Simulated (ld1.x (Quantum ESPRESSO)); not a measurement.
**A TM potential for Te, from input to tests**

Task: generate the file, and judge it by its errors in other configurations, its logarithmic derivatives, its ghosts and its cutoff.

Method: ld1.x (Quantum ESPRESSO) 7.5, PBE, scalar-relativistic.

### Step 1. The atom and the settings

The settings as typed:

- element: tellurium (Te, Z = 52)
- type: norm-conserving Troullier–Martins (Kleinman–Bylander form)
- frozen core: [Kr]
- valence charge: 16
- reference configuration: 4d10 5s1.75 5p4.25
- partial waves: 5p (bound): rc 1.65 bohr; 4d (bound): rc 1.00 bohr; 5s (bound): rc 1.45 bohr
- local potential: the s channel
- core correction: a·sin(br)/r model core inside 0.75 bohr

An earlier all-electron run gives the scale for the radii.

All-electron outer shells of the reference configuration (PBE, scalar-relativistic, ld1.x):

| shell | level (eV) | outermost node (bohr) | outermost maximum (bohr) |
| --- | --- | --- | --- |
| 4s | -164.75 | 0.38 | 0.70 |
| 4p | -114.77 | 0.38 | 0.74 |
| 4d | -42.00 | 0.36 | 0.81 |
| 5s | -15.30 | 0.91 | 1.80 |
| 5p | -6.09 | 1.00 | 2.17 |

### Step 2. Generating the potential

Te.in reads:

```
 &input
   title='Te', zed=52., rel=1, dft='PBE', iswitch=3,
   config='[Kr] 4d10 5s1.75 5p4.25',
   nld=3, rlderiv=1.80, eminld=-5.0, emaxld=5.0, deld=0.02
 /
 &inputp
   pseudotype=2, tm=.true., lloc=0,
   nlcc=.true., rcore=0.75,
   file_pseudopw='Te.UPF', file_wfcaegen='ae.wfc', file_wfcncgen='nc.wfc', file_beta='beta', file_chi='chi'
 /
3
5P  2  1   4.25   0.00  1.65  1.65  0.0
4D  3  2  10.00   0.00  1.00  1.00  0.0
5S  1  0   1.75   0.00  1.45  1.45  0.0
 &test
   configts(1)='4d10 5s1.75 5p4.25'
 /
```

Command:

```bash
$ ld1.x < Te.in > Te.out
```

What the program wrote to Te.out (without the banner and most projector matrices):

```text
     Program LD1 v.7.5
     --------------------------- All-electron run ----------------------------

     Te
     scalar relativistic calculation

     atomic number is 52.00
     dft =PBE   lsd =0 sic =0 latt =0  beta=0.20 tr2=1.0E-14
     Exchange-correlation= PBE
                           (   1   4   3   4   0   0   0)
     mesh =1245 r(mesh) =  99.36066 a.u. xmin = -7.00 dx = 0.01250
     1 Ry =  13.60569312 eV, c = 137.03599908

     n l     nl                  e(Ry)          e(Ha)          e(eV)
     1 0     1S 1( 2.00)     -2324.7377     -1162.3689    -31629.6680
     2 0     2S 1( 2.00)      -356.5199      -178.2599     -4850.7000
     2 1     2P 1( 6.00)      -320.0388      -160.0194     -4354.3492
     3 0     3S 1( 2.00)       -70.9704       -35.4852      -965.6011
     3 1     3P 1( 6.00)       -59.1131       -29.5566      -804.2748
     4 0     4S 1( 2.00)       -12.1087        -6.0543      -164.7466
     4 1     4P 1( 6.00)        -8.4351        -4.2176      -114.7655
     3 2     3D 1(10.00)       -41.1898       -20.5949      -560.4158
     4 2     4D 1(10.00)        -3.0866        -1.5433       -41.9952
     5 0     5S 1( 1.75)        -1.1246        -0.5623       -15.3004
     5 1     5P 1( 4.25)        -0.4479        -0.2240        -6.0941

     final scf error:  4.4E-15 reached in  25 iterations

     Etot =  -13588.801055 Ry,   -6794.400528 Ha, -184885.057064 eV

     Ekin =   14237.944264 Ry,    7118.972132 Ha,  193717.100361 eV
     Encl =  -32870.853685 Ry,  -16435.426842 Ha, -447230.747928 eV
     Eh   =    5395.118680 Ry,    2697.559340 Ha,   73404.329126 eV
     Exc  =    -351.010315 Ry,    -175.505157 Ha,   -4775.738623 eV

     normalization and overlap integrals

     s(1S/1S) =  1.000000  <r> =   0.0278  <r2> =    0.0010  r(max) =   0.0178
     s(2S/2S) =  1.000000  <r> =   0.1198  <r2> =    0.0169  r(max) =   0.1014
     s(2P/2P) =  1.000000  <r> =   0.1048  <r2> =    0.0134  r(max) =   0.0810
     s(3S/3S) =  1.000000  <r> =   0.3221  <r2> =    0.1186  r(max) =   0.2934
     s(3P/3P) =  1.000000  <r> =   0.3202  <r2> =    0.1189  r(max) =   0.2861
     s(4S/4S) =  1.000000  <r> =   0.7646  <r2> =    0.6607  r(max) =   0.7038
     s(4P/4P) =  1.000000  <r> =   0.8210  <r2> =    0.7687  r(max) =   0.7399
     s(3D/3D) =  1.000000  <r> =   0.2968  <r2> =    0.1043  r(max) =   0.2372
     s(4D/4D) =  1.000000  <r> =   0.9713  <r2> =    1.1094  r(max) =   0.8076
     s(5S/5S) =  1.000000  <r> =   2.0807  <r2> =    4.9181  r(max) =   1.7972
     s(5P/5P) =  1.000000  <r> =   2.6578  <r2> =    8.1944  r(max) =   2.1679

     ------------------------ End of All-electron run ------------------------

     --------------------- Generating NC pseudopotential ---------------------

      Generating local pot.: lloc=0, matching radius rcloc =   1.4500

      Computing core charge for nlcc:

       r > 0.76 : true rho core
       r < 0.76 : rho core = a sin(br)/r    a=  24.39  b=   3.01

      Integrated core pseudo-charge :  10.51

      Wfc   5P  rcut= 1.647  Using Troullier-Martins method

      Wfc   4D  rcut= 0.999  Using Troullier-Martins method

     ------------------- End of pseudopotential generation -------------------

     [... the all-electron block is printed once more ...]


     Computing logarithmic derivative in   1.80855
     Computing logarithmic derivative in   1.80855
     Computing the partial wave expansion
       no projector for channel:   0
     R is outside the sphere for l=    1 j= 0.00
     R is outside the sphere for l=    2 j= 0.00

     ---------------------- Testing the pseudopotential ----------------------

     Te
     scalar relativistic calculation

     atomic number is 52.00   valence charge is 16.00
     dft =PBE   lsd =0 sic =0 latt =0  beta=0.20 tr2=1.0E-14
     mesh =1245 r(mesh) =  99.36066 xmin = -7.00 dx = 0.01250

     n l     nl             e AE (Ry)        e PS (Ry)    De AE-PS (Ry)
     3 2     4D   1(10.00)       -3.08659       -3.08663        0.00004
     1 0     5S   1( 1.75)       -1.12456       -1.12455       -0.00001
     2 1     5P   1( 4.25)       -0.44791       -0.44790       -0.00001

     eps = 6.2E-15  iter = 23

     Etot =  -13588.801055 Ry,   -6794.400528 Ha, -184885.057064 eV
     Etotps =  -212.866749 Ry,    -106.433375 Ha,   -2896.199664 eV

     Ekin =     129.796437 Ry,      64.898218 Ha,    1765.970487 eV
     Encl =    -290.617943 Ry,    -145.308971 Ha,   -3954.058545 eV
     Ehrt =     160.144929 Ry,      80.072465 Ha,    2178.882764 eV
     Ecxc =     -49.038777 Ry,     -24.519389 Ha,    -667.206553 eV
     (Ecc =     -21.500781 Ry,     -10.750390 Ha,    -292.533027 eV)
     Epseu=    -163.151395 Ry,     -81.575698 Ha,   -2219.787818 eV

     ---------------------- End of pseudopotential test ----------------------
```

It took 1.2 s on 1 thread of Neoverse-V2, shared host. (Generation and the later configuration tests together.)

Partial waves on a coarse radial grid (AE all-electron, PS pseudo):

```tsv
r (bohr)	5s AE	5s PS
0.082	-0.1766	0.0475
0.165	0.1174	0.0930
0.248	0.2615	0.1333
0.330	0.1112	0.1663
0.413	-0.1306	0.1918
0.495	-0.3150	0.2097
0.578	-0.3974	0.2225
0.660	-0.3810	0.2328
0.742	-0.2934	0.2444
0.825	-0.1614	0.2614
0.908	-0.0103	0.2877
0.990	0.1404	0.3263
1.072	0.2817	0.3797
1.155	0.4087	0.4487
1.238	0.5169	0.5276
1.320	0.6043	0.6056
1.402	0.6733	0.6733
1.485	0.7257	0.7257
1.568	0.7626	0.7626
1.650	0.7856	0.7856
1.733	0.7973	0.7973
1.815	0.7992	0.7992
1.898	0.7930	0.7930
1.980	0.7803	0.7803
2.062	0.7623	0.7623
2.145	0.7399	0.7399
```

### Step 3. Transferability test

Te.test.in reads:

```
 &input
   title='Te', zed=52., rel=1, dft='PBE', iswitch=2,
   config='[Kr] 4d10 5s1.75 5p4.25'
 /
 &test
   file_pseudo='Te.UPF', nconf=8,
   configts(1)='4d10 5s1.75 5p4.25',
   configts(2)='4d10 5s2 5p4',
   configts(3)='4d10 5s2 5p3',
   configts(4)='4d10 5s2 5p2',
   configts(5)='4d10 5s2 5p1',
   configts(6)='4d10 5s1 5p4',
   configts(7)='4d10 5s2 5p3.5',
   configts(8)='4d10 5s0 5p6'
 /
```

Command:

```bash
$ ld1.x < Te.test.in > Te.test.out
```

Te.test.out, the pseudopotential blocks:

```text
     ---------------------- Testing the pseudopotential ----------------------

     Te
     scalar relativistic calculation

     atomic number is 52.00   valence charge is 16.00
     dft =PBE   lsd =0 sic =0 latt =0  beta=0.20 tr2=1.0E-14
     mesh =1245 r(mesh) =  99.36066 xmin = -7.00 dx = 0.01250

     n l     nl             e AE (Ry)        e PS (Ry)    De AE-PS (Ry)
     3 2     4D   1(10.00)       -3.08659       -3.08663        0.00004
     1 0     5S   1( 1.75)       -1.12456       -1.12455       -0.00001
     2 1     5P   1( 4.25)       -0.44791       -0.44790       -0.00001

     eps = 5.4E-15  iter = 22

     Etot =  -13588.801055 Ry,   -6794.400528 Ha, -184885.057064 eV
     Etotps =  -212.866749 Ry,    -106.433374 Ha,   -2896.199660 eV

     Ekin =     129.796436 Ry,      64.898218 Ha,    1765.970476 eV
     Encl =    -290.617942 Ry,    -145.308971 Ha,   -3954.058539 eV
     Ehrt =     160.144928 Ry,      80.072464 Ha,    2178.882752 eV
     Ecxc =     -49.038777 Ry,     -24.519388 Ha,    -667.206551 eV
     (Ecc =     -21.500781 Ry,     -10.750390 Ha,    -292.533027 eV)
     Epseu=    -163.151394 Ry,     -81.575697 Ha,   -2219.787797 eV

     ---------------------- End of pseudopotential test ----------------------

     ---------------------- Testing the pseudopotential ----------------------

     Te
     scalar relativistic calculation

     atomic number is 52.00   valence charge is 16.00
     dft =PBE   lsd =0 sic =0 latt =0  beta=0.20 tr2=1.0E-14
     mesh =1245 r(mesh) =  99.36066 xmin = -7.00 dx = 0.01250

     n l     nl             e AE (Ry)        e PS (Ry)    De AE-PS (Ry)
     3 2     4D   1(10.00)       -3.06146       -3.06096       -0.00050
     1 0     5S   1( 2.00)       -1.11044       -1.11046        0.00002
     2 1     5P   1( 4.00)       -0.43754       -0.43759        0.00004

     eps = 6.4E-15  iter = 18

     Etot =  -13588.969734 Ry,   -6794.484867 Ha, -184887.352059 eV
     Etotps =  -213.035439 Ry,    -106.517719 Ha,   -2898.494806 eV
     dEtot_ae =      -0.168679 Ry
     dEtot_ps =      -0.168690 Ry,   Delta E=       0.000011 Ry

     Ekin =     129.631752 Ry,      64.815876 Ha,    1763.729839 eV
     Encl =    -291.025622 Ry,    -145.512811 Ha,   -3959.605298 eV
     Ehrt =     160.478544 Ry,      80.239272 Ha,    2183.421823 eV
     Ecxc =     -49.068115 Ry,     -24.534058 Ha,    -667.605720 eV
     (Ecc =     -21.500781 Ry,     -10.750390 Ha,    -292.533027 eV)
     Epseu=    -163.051998 Ry,     -81.525999 Ha,   -2218.435449 eV

     ---------------------- End of pseudopotential test ----------------------

     ---------------------- Testing the pseudopotential ----------------------

     Te
     scalar relativistic calculation

     atomic number is 52.00   valence charge is 16.00
     dft =PBE   lsd =0 sic =0 latt =0  beta=0.20 tr2=1.0E-14
     mesh =1245 r(mesh) =  99.36066 xmin = -7.00 dx = 0.01250

     n l     nl             e AE (Ry)        e PS (Ry)    De AE-PS (Ry)
     3 2     4D   1(10.00)       -3.72467       -3.72029       -0.00438
     1 0     5S   1( 2.00)       -1.72300       -1.72252       -0.00048
     2 1     5P   1( 3.00)       -1.00564       -1.00542       -0.00022

     eps = 9.3E-15  iter = 18

     Etot =  -13588.254684 Ry,   -6794.127342 Ha, -184877.623306 eV
     Etotps =  -212.320283 Ry,    -106.160142 Ha,   -2888.764617 eV
     dEtot_ae =       0.546371 Ry
     dEtot_ps =       0.546466 Ry,   Delta E=      -0.000094 Ry

     Ekin =     129.352903 Ry,      64.676451 Ha,    1759.935898 eV
     Encl =    -280.428026 Ry,    -140.214013 Ha,   -3815.417664 eV
     Ehrt =     150.516750 Ry,      75.258375 Ha,    2047.884709 eV
     Ecxc =     -48.553998 Ry,     -24.276999 Ha,    -660.610797 eV
     (Ecc =     -21.500781 Ry,     -10.750390 Ha,    -292.533027 eV)
     Epseu=    -163.207912 Ry,     -81.603956 Ha,   -2220.556763 eV

     ---------------------- End of pseudopotential test ----------------------

     ---------------------- Testing the pseudopotential ----------------------

     Te
     scalar relativistic calculation

     atomic number is 52.00   valence charge is 16.00
     dft =PBE   lsd =0 sic =0 latt =0  beta=0.20 tr2=1.0E-14
     mesh =1245 r(mesh) =  99.36066 xmin = -7.00 dx = 0.01250

     n l     nl             e AE (Ry)        e PS (Ry)    De AE-PS (Ry)
     3 2     4D   1(10.00)       -4.48250       -4.47215       -0.01034  !
     1 0     5S   1( 2.00)       -2.40445       -2.40322       -0.00123
     2 1     5P   1( 2.00)       -1.63930       -1.63858       -0.00071

     eps = 8.6E-15  iter = 20

     Etot =  -13586.937253 Ry,   -6793.468626 Ha, -184859.698745 eV
     Etotps =  -211.002960 Ry,    -105.501480 Ha,   -2870.841526 eV
     dEtot_ae =       1.863802 Ry
     dEtot_ps =       1.863788 Ry,   Delta E=       0.000014 Ry

     Ekin =     128.957597 Ry,      64.478799 Ha,    1754.557491 eV
     Encl =    -268.346171 Ry,    -134.173085 Ha,   -3651.035650 eV
     Ehrt =     139.872100 Ry,      69.936050 Ha,    1903.056864 eV
     Ecxc =     -47.970208 Ry,     -23.985104 Ha,    -652.667933 eV
     (Ecc =     -21.500781 Ry,     -10.750390 Ha,    -292.533027 eV)
     Epseu=    -163.516278 Ry,     -81.758139 Ha,   -2224.752298 eV

     ---------------------- End of pseudopotential test ----------------------

     ---------------------- Testing the pseudopotential ----------------------

     Te
     scalar relativistic calculation

     atomic number is 52.00   valence charge is 16.00
     dft =PBE   lsd =0 sic =0 latt =0  beta=0.20 tr2=1.0E-14
     mesh =1245 r(mesh) =  99.36066 xmin = -7.00 dx = 0.01250

     n l     nl             e AE (Ry)        e PS (Ry)    De AE-PS (Ry)
     3 2     4D   1(10.00)       -5.31680       -5.29855       -0.01825  !
     1 0     5S   1( 2.00)       -3.13782       -3.13584       -0.00198
     2 1     5P   1( 1.00)       -2.32305       -2.32172       -0.00133

     eps = 8.3E-15  iter = 20

     Etot =  -13584.960316 Ry,   -6792.480158 Ha, -184832.801151 eV
     Etotps =  -209.026518 Ry,    -104.513259 Ha,   -2843.950661 eV
     dEtot_ae =       3.840739 Ry
     dEtot_ps =       3.840231 Ry,   Delta E=       0.000508 Ry

     Ekin =     128.469085 Ry,      64.234543 Ha,    1747.910947 eV
     Encl =    -255.078733 Ry,    -127.539367 Ha,   -3470.522967 eV
     Ehrt =     128.923095 Ry,      64.461548 Ha,    1754.088069 eV
     Ecxc =     -47.345972 Ry,     -23.672986 Ha,    -644.174761 eV
     (Ecc =     -21.500781 Ry,     -10.750390 Ha,    -292.533027 eV)
     Epseu=    -163.993994 Ry,     -81.996997 Ha,   -2231.251950 eV

     ---------------------- End of pseudopotential test ----------------------

     ---------------------- Testing the pseudopotential ----------------------

     Te
     scalar relativistic calculation

     atomic number is 52.00   valence charge is 16.00
     dft =PBE   lsd =0 sic =0 latt =0  beta=0.20 tr2=1.0E-14
     mesh =1245 r(mesh) =  99.36066 xmin = -7.00 dx = 0.01250

     n l     nl             e AE (Ry)        e PS (Ry)    De AE-PS (Ry)
     3 2     4D   1(10.00)       -3.82493       -3.82386       -0.00107
     1 0     5S   1( 1.00)       -1.78038       -1.77998       -0.00040
     2 1     5P   1( 4.00)       -1.05093       -1.05052       -0.00041

     eps = 5.1E-15  iter = 14

     Etot =  -13587.531278 Ry,   -6793.765639 Ha, -184867.780870 eV
     Etotps =  -211.596966 Ry,    -105.798483 Ha,   -2878.923380 eV
     dEtot_ae =       1.269777 Ry
     dEtot_ps =       1.269783 Ry,   Delta E=      -0.000006 Ry

     Ekin =     130.054876 Ry,      65.027438 Ha,    1769.486727 eV
     Encl =    -278.801646 Ry,    -139.400823 Ha,   -3793.289635 eV
     Ehrt =     149.205057 Ry,      74.602528 Ha,    2030.038216 eV
     Ecxc =     -48.429259 Ry,     -24.214629 Ha,    -658.913634 eV
     (Ecc =     -21.500781 Ry,     -10.750390 Ha,    -292.533027 eV)
     Epseu=    -163.625993 Ry,     -81.812997 Ha,   -2226.245053 eV

     ---------------------- End of pseudopotential test ----------------------

     ---------------------- Testing the pseudopotential ----------------------

     Te
     scalar relativistic calculation

     atomic number is 52.00   valence charge is 16.00
     dft =PBE   lsd =0 sic =0 latt =0  beta=0.20 tr2=1.0E-14
     mesh =1245 r(mesh) =  99.36066 xmin = -7.00 dx = 0.01250

     n l     nl             e AE (Ry)        e PS (Ry)    De AE-PS (Ry)
     3 2     4D   1(10.00)       -3.37963       -3.37745       -0.00217
     1 0     5S   1( 2.00)       -1.40661       -1.40641       -0.00019
     2 1     5P   1( 3.50)       -0.71205       -0.71200       -0.00006

     eps = 7.0E-15  iter = 22

     Etot =  -13588.683276 Ry,   -6794.341638 Ha, -184883.454598 eV
     Etotps =  -212.748913 Ry,    -106.374457 Ha,   -2894.596427 eV
     dEtot_ae =       0.117779 Ry
     dEtot_ps =       0.117835 Ry,   Delta E=      -0.000056 Ry

     Ekin =     129.508578 Ry,      64.754289 Ha,    1762.053975 eV
     Encl =    -285.938823 Ry,    -142.969411 Ha,   -3890.395873 eV
     Ehrt =     155.615565 Ry,      77.807783 Ha,    2117.257628 eV
     Ecxc =     -48.822068 Ry,     -24.411034 Ha,    -664.258073 eV
     (Ecc =     -21.500781 Ry,     -10.750390 Ha,    -292.533027 eV)
     Epseu=    -163.112167 Ry,     -81.556083 Ha,   -2219.254084 eV

     ---------------------- End of pseudopotential test ----------------------

     ---------------------- Testing the pseudopotential ----------------------

     Te
     scalar relativistic calculation

     atomic number is 52.00   valence charge is 16.00
     dft =PBE   lsd =0 sic =0 latt =0  beta=0.20 tr2=1.0E-14
     mesh =1245 r(mesh) =  99.36066 xmin = -7.00 dx = 0.01250

     n l     nl             e AE (Ry)        e PS (Ry)    De AE-PS (Ry)
     3 2     4D   1(10.00)       -3.25492       -3.26130        0.00638  !
     1 0     5S   1( 0.00)       -1.21726       -1.21756        0.00030
     2 1     5P   1( 6.00)       -0.51619       -0.51596       -0.00023

     eps = 4.1E-15  iter = 12

     Etot =  -13587.595200 Ry,   -6793.797600 Ha, -184868.650577 eV
     Etotps =  -211.660442 Ry,    -105.830221 Ha,   -2879.787015 eV
     dEtot_ae =       1.205855 Ry
     dEtot_ps =       1.206307 Ry,   Delta E=      -0.000453 Ry

     Ekin =     131.014431 Ry,      65.507216 Ha,    1782.542145 eV
     Encl =    -287.876931 Ry,    -143.938466 Ha,   -3916.765183 eV
     Ehrt =     157.918913 Ry,      78.959456 Ha,    2148.596265 eV
     Ecxc =     -48.844541 Ry,     -24.422270 Ha,    -664.563834 eV
     (Ecc =     -21.500781 Ry,     -10.750390 Ha,    -292.533027 eV)
     Epseu=    -163.872313 Ry,     -81.936157 Ha,   -2229.596408 eV

     ---------------------- End of pseudopotential test ----------------------
```

The tests as a table, with energies relative to 4d10 5s1.75 5p4.25.

```csv
valence configuration,charge,ΔE all-electron (eV),error AE − PS (meV)
4d10 5s2 5p4,0,-2.295,+0.1
4d10 5s2 5p3,+1,7.434,-1.3
4d10 5s2 5p2,+2,25.358,+0.2
4d10 5s2 5p1,+3,52.256,+6.9
4d10 5s1 5p4,+1,17.276,-0.1
4d10 5s2 5p3.5,+0.5,1.602,-0.8
4d10 5s0 5p6,0,16.406,-6.2
```

### Step 4. Scattering by logarithmic derivatives

Taken from the files of the generation run. The phase is arctan(r·u′/u) with u = r·R, unwrapped, with energies in Ry. A pole is an energy at which the radial function vanishes at the test radius. The pseudo phase is shifted by a multiple of π to meet the all-electron one at the reference energy. Levels narrower than the energy grid can be missing from the poles. The last column is the largest difference on the grid between −1 and +1 Ry.

| channel | radius (bohr) | reference (Ry) | poles AE | poles PS | window around the reference with phases within 0.05 rad (Ry) | largest difference near zero (rad) |
| --- | --- | --- | --- | --- | --- | --- |
| s | 1.81 | -1.12 | 4.55 | 2.32 | below 0.8 | 0.054 |
| p | 1.81 | -0.45 | none | none | the whole range | 0.018 |
| d | 1.81 | -3.09 | -2.63 | -2.62 | below 0.3 | 0.081 |

Phases (rad) along the scan:

```tsv
E (Ry)	d AE	d PS	p AE	p PS
-5.00	1.244	1.253	1.307	1.292
-4.48	1.179	1.191	1.286	1.273
-3.96	1.017	1.035	1.261	1.250
-3.44	0.018	0.050	1.232	1.222
-2.92	-1.420	-1.419	1.195	1.187
-2.40	-1.634	-1.627	1.147	1.141
-1.88	-1.717	-1.704	1.082	1.078
-1.36	-1.769	-1.751	0.990	0.988
-0.84	-1.812	-1.787	0.850	0.849
-0.32	-1.854	-1.820	0.623	0.623
0.20	-1.900	-1.852	0.250	0.246
0.72	-1.955	-1.888	-0.256	-0.270
1.24	-2.027	-1.929	-0.703	-0.723
1.76	-2.127	-1.979	-0.990	-1.009
2.28	-2.279	-2.041	-1.163	-1.181
2.80	-2.526	-2.124	-1.275	-1.290
3.32	-2.929	-2.239	-1.351	-1.364
3.84	-3.449	-2.406	-1.407	-1.418
4.36	-3.877	-2.653	-1.449	-1.459
4.88	-4.144	-3.002	-1.483	-1.492
```

### Step 5. Cutoff and ghost test in a Bessel basis

A separate test, outside the generator: the pseudo-atom's Hamiltonian at the reference potential is diagonalised in spherical Bessel functions j_l(qr) that vanish at 20 bohr, with q² up to the cutoff.

All-electron valence levels (Ry): 5p -0.4479, 4d -3.0866, 5s -1.1246. The lowest levels of each channel (Ry) by cutoff; the last column sums, over occupied levels, occupation times the distance from the level at 400 Ry. A positive value at high cutoff is not a bound level.

```tsv
cutoff (Ry)	p #1	d #1	s #1	f #1	Σ f·Δε (mRy)
8	-0.3291	0.0023	-1.0138	0.1130	31588.1
15	-0.3752	-0.0911	-1.0300	0.1130	30429.2
25	-0.4200	-0.5136	-1.0819	0.1130	25923.0
35	-0.4432	-1.5640	-1.1154	0.1130	15262.8
50	-0.4471	-2.6608	-1.1185	0.1130	4271.9
70	-0.4476	-3.0086	-1.1230	0.1130	784.0
100	-0.4477	-3.0821	-1.1236	0.1130	47.5
120	-0.4478	-3.0861	-1.1241	0.1130	5.9
180	-0.4479	-3.0865	-1.1245	0.1130	1.3
200	-0.4479	-3.0866	-1.1245	0.1130	0.8
260	-0.4479	-3.0866	-1.1245	0.1130	0.1
400	-0.4479	-3.0866	-1.1245	0.1130	0.0
```

The sum stays within 10 mRy from 120 Ry and within 1 mRy from 200 Ry. The sum leaves out empty levels, which can need more. Ghost test: no level below the all-electron spectrum of its channel (p, d, s, f tested).

### Step 6. What came out

```
                                                quantity                       value
               cutoffs for 10 and 1 mRy, occupied levels           120 Ry and 200 Ry
                                            bound ghosts                  none found
                            largest test error (AE − PS)  +6.9 meV, for 4d10 5s2 5p1
largest phase difference near zero energy, channels read                   0.081 rad
```

What this shows: By total energies transferability is good: the largest error is 6.9 meV on 52.3 eV, for 4d10 5s2 5p1. By its cutoff, 120 Ry for the looser tolerance, it is hard. The Bessel-basis test finds no level below the valence levels. Near zero energy the largest phase difference among the channels read is 0.08 rad, in the d channel.
